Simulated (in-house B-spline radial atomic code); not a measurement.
**Fl¹⁰⁹⁺: ionisation energy by several methods**

Wanted: one ionisation energy, Fl¹⁰⁹⁺ to configuration [He] 2s2, up the ladder of functionals.

Program: in-house B-spline radial atomic code version 1. Level of theory: scalar-relativistic (X2C), several functionals, spin-polarised; spherical all-electron atom at the radial basis limit. These are calculated values, not measurements, unless marked.

### Step 1. What is computed

| Property | Result |
| --- | --- |
| element | flerovium (Z = 114) |
| charge | +109 |
| electrons | 5 |
| configuration | [He] 2s2 2p1 |
| nucleus | Fermi, rms radius 6.104 fm |

Outer shells as boxes (Hund's rule):

[He] 2s2 2p1
```
[He] core
2s [↑↓]
2p [↑ ][  ][  ]
```

Where spins are not typed, each open shell is filled with up spins first.

The configuration is taken from the isoelectronic series, and need not be the lowest at this charge.

### Step 2. BP86, a GGA

The run's settings:

```ini
Z = 114
electrons = 5.0
configuration = [He] 2s2 2p1
hamiltonian = x2c
method = b88,p86
spin_polarised = True
nucleus = fermi
rms_radius = 6.103572572549927
mass_number = 290
atomic_mass = 290.191875
speed_of_light = 137.035999084
```

The program writes no log. Results of the run, from its result record (rounded, main fields):

```text
{
  "status": "converged",
  "scf [iteration, energy, orbital gradient]": [
    [1, -22383.349381, 15.2],
    [2, -22395.2212853, 0.209],
    [3, -22395.2241995, 0.103],
    [4, -22395.2249014, 0.0505],
    [5, -22395.2251241, 0.000901],
    [6, -22395.2251241, 5.56e-07]
  ],
  "energy [hartree]": {"total": -22395.2251241, "kinetic": 40158.8325714, "nuclear": -62939.8140578, "coulomb": 581.033043727, "xc": -195.276681448},
  "orbitals [hartree, bohr; first row names the columns]": [
    ["name", "occ", "eps", "<r>", "<r^2>", "<1/r>", "r_max"],
    ["1s up", 1.0, -8008.3834, 0.0083747, 0.00010784, 248.43, 0.0038443],
    ["1s down", 1.0, -8007.1059, 0.0083725, 0.00010779, 248.49, 0.0038437],
    ["2s up", 1.0, -2074.2887, 0.037423, 0.0017342, 64.784, 0.0322],
    ["2s down", 1.0, -2071.5104, 0.037442, 0.001736, 64.733, 0.032208],
    ["2p up", 1.0, -1703.8179, 0.037696, 0.0017614, 35.072, 0.028847]
  ],
  "sum_r [bohr^k]": {"-1": 661.5103, "1": 0.1293083, "2": 0.005447216},
  "radius_at_0.001 [bohr]": 0.183,
  "radius_enclosing [bohr]": {"0.5": 0.02238, "0.9": 0.05344, "0.99": 0.08269},
  "slater [hartree]": {
    "F0(2s up,2s up)": 24.985,
    "F0(2s up,2s down)": 24.978,
    "F0(2s up,2p up)": 24.097,
    "G1(2s up,2p up)": 13.307,
    "F0(2s down,2s down)": 24.971,
    "F0(2s down,2p up)": 24.091,
    "F0(2p up,2p up)": 24.254,
    "F2(2p up,2p up)": 11.121
  },
  "ionisation_energy [hartree]": 1714.4926
}
```

It took 0.08 s on 1 thread, shared host.

The run also solves the next ion with the same method; the record keeps the difference, ionisation_energy. radius_at_0.001 is where the density falls to 0.001 electrons per bohr³.

Radial density 4πr²n(r) and radial functions P(r) = rR(r):

```tsv
r (bohr)	4πr²n	2s down	2p up
0.000624	90.01	2.8764	0.0931
0.000827	110.4	3.1675	0.1310
0.00110	133.2	3.4474	0.1858
0.00145	155.9	3.6831	0.2617
0.00193	178.0	3.8575	0.3741
0.00255	194.9	3.9151	0.5306
0.00338	203.0	3.8017	0.7543
0.00448	197.8	3.4441	1.0663
0.00594	176.6	2.7659	1.4916
0.00788	141.6	1.7061	2.0501
0.0104	102.9	0.2897	2.7272
0.0138	73.55	-1.4384	3.5063
0.0183	65.38	-3.1939	4.2602
0.0243	73.87	-4.5729	4.7937
0.0322	77.67	-5.1048	4.8514
0.0427	59.96	-4.5591	4.2593
0.0566	29.71	-3.1743	3.0914
0.0751	8.280	-1.6243	1.7352
0.0995	1.121	-0.5650	0.6961
0.132	0.05875	-0.1175	0.1768
```

Clear maxima of the radial density (full grid of the record): 0.0034, 0.028 bohr.

X-ray form factor of the spherical density:

```tsv
sinθ/λ (1/Å)	f (electrons)
0	5.000
0.1	5.000
0.2	4.998
0.3	4.996
0.4	4.994
0.6	4.986
0.8	4.974
1	4.960
1.4	4.922
1.8	4.873
2.5	4.760
4	4.425
6	3.862
```

### Step 3. r2SCAN, a meta-GGA

The settings differ from step 2 so:

```diff
@@ -4,3 +4,3 @@
 hamiltonian = x2c
-method = b88,p86
+method = r2scan
 spin_polarised = True
```

Main fields:

```text
{
  "status": "converged",
  "iterations": 6,
  "energy [hartree]": {"total": -22387.9191988, "kinetic": 40122.1741526, "nuclear": -62903.0651421, "coulomb": 580.864942579, "xc": -187.893151804},
  "orbitals [hartree, bohr; first row names the columns]": [
    ["name", "occ", "eps", "<r>"],
    ["1s up", 1.0, -8012.2344, 0.0083748],
    ["1s down", 1.0, -8010.4579, 0.0083714],
    ["2s up", 1.0, -2075.4832, 0.03743],
    ["2s down", 1.0, -2071.7671, 0.037456],
    ["2p up", 1.0, -1703.7203, 0.037706]
  ],
  "sum_r [bohr^k]": {"-1": 661.0479, "1": 0.129338, "2": 0.005449164},
  "ionisation_energy [hartree]": 1713.90155
}
```

It took 0.13 s on 1 thread, shared host.

Meta-GGA runs start from a PBE run whose iterations are not counted.

### Step 4. LDA (PW92)

The settings differ from step 3 so:

```diff
@@ -4,3 +4,3 @@
 hamiltonian = x2c
-method = r2scan
+method = lda,pw
 spin_polarised = True
```

Main fields:

```text
{
  "status": "converged",
  "iterations": 6,
  "energy [hartree]": {"total": -22367.5840175, "kinetic": 40054.3916776, "nuclear": -62834.9864027, "coulomb": 580.370188372, "xc": -167.359480782},
  "orbitals [hartree, bohr; first row names the columns]": [
    ["name", "occ", "eps", "<r>"],
    ["1s up", 1.0, -7999.8125, 0.0083854],
    ["1s down", 1.0, -7998.3551, 0.0083832],
    ["2s up", 1.0, -2072.1708, 0.037457],
    ["2s down", 1.0, -2069.3322, 0.037475],
    ["2p up", 1.0, -1703.1065, 0.037705]
  ],
  "sum_r [bohr^k]": {"-1": 660.2374, "1": 0.1294053, "2": 0.005454387},
  "ionisation_energy [hartree]": 1713.73834
}
```

Run time: 0.07 s. Hardware: 1 thread, shared host.

### Step 5. RPBE, a GGA

The settings differ from step 4 so:

```diff
@@ -4,3 +4,3 @@
 hamiltonian = x2c
-method = lda,pw
+method = rpbe,pbe
 spin_polarised = True
```

Main fields:

```text
{
  "status": "converged",
  "iterations": 6,
  "energy [hartree]": {"total": -22396.5277425, "kinetic": 40169.0059609, "nuclear": -62949.9845181, "coulomb": 581.056112055, "xc": -196.605297298},
  "orbitals [hartree, bohr; first row names the columns]": [
    ["name", "occ", "eps", "<r>"],
    ["1s up", 1.0, -8008.168, 0.0083737],
    ["1s down", 1.0, -8006.9749, 0.0083715],
    ["2s up", 1.0, -2074.2939, 0.037423],
    ["2s down", 1.0, -2071.4264, 0.037444],
    ["2p up", 1.0, -1703.6034, 0.037703]
  ],
  "sum_r [bohr^k]": {"-1": 661.6416, "1": 0.129315, "2": 0.00544812},
  "ionisation_energy [hartree]": 1714.25117
}
```

Run time: 0.18 s. Hardware: 1 thread, shared host.

### Step 6. PBE, a GGA

The settings differ from step 5 so:

```diff
@@ -4,3 +4,3 @@
 hamiltonian = x2c
-method = rpbe,pbe
+method = pbe,pbe
 spin_polarised = True
```

Main fields:

```text
{
  "status": "converged",
  "iterations": 6,
  "energy [hartree]": {"total": -22393.2760618, "kinetic": 40154.76026, "nuclear": -62935.7137946, "coulomb": 580.991868548, "xc": -193.314395677},
  "orbitals [hartree, bohr; first row names the columns]": [
    ["name", "occ", "eps", "<r>"],
    ["1s up", 1.0, -8007.7546, 0.008375],
    ["1s down", 1.0, -8006.5137, 0.0083731],
    ["2s up", 1.0, -2074.0989, 0.037426],
    ["2s down", 1.0, -2071.2703, 0.037446],
    ["2p up", 1.0, -1703.6573, 0.037701]
  ],
  "sum_r [bohr^k]": {"-1": 661.4621, "1": 0.1293206, "2": 0.005448432},
  "ionisation_energy [hartree]": 1714.33664
}
```

Run time: 0.07 s. Hardware: 1 thread, shared host.

### Step 7. The ladder

| method | rung | total energy (hartree) | ΔSCF (eV) | −ε highest (eV) |
| --- | --- | --- | --- | --- |
| LDA (PW92) | LDA | -22367.5840 | 46633.2 | 46343.9 (2p up) |
| BP86 | GGA | -22395.2251 | 46653.7 | 46363.2 (2p up) |
| RPBE | GGA | -22396.5277 | 46647.2 | 46357.4 (2p up) |
| PBE | GGA | -22393.2761 | 46649.5 | 46358.9 (2p up) |
| r2SCAN | meta-GGA | -22387.9192 | 46637.6 | 46360.6 (2p up) |

What this shows: For the ionisation energy the methods span 20.5 eV, from LDA (PW92) (46633.2 eV) to BP86 (46653.7 eV), which is 0.044 % of the mean. No tabulated value is at hand. Relativistic terms that a run leaves out are large in so heavy an atom.

Members of this set that are not shown: 2 used exact exchange with fractional occupations of an open shell, which is unsound here.

What each method cost (CPU seconds, one thread, shared host; runs marked * also made radial tables):

| method | CPU time |
| --- | --- |
| LDA (PW92) | 0.07 s |
| PBE | 0.07 s |
| BP86* | 0.08 s |
| r2SCAN* | 0.13 s |
| RPBE | 0.18 s |
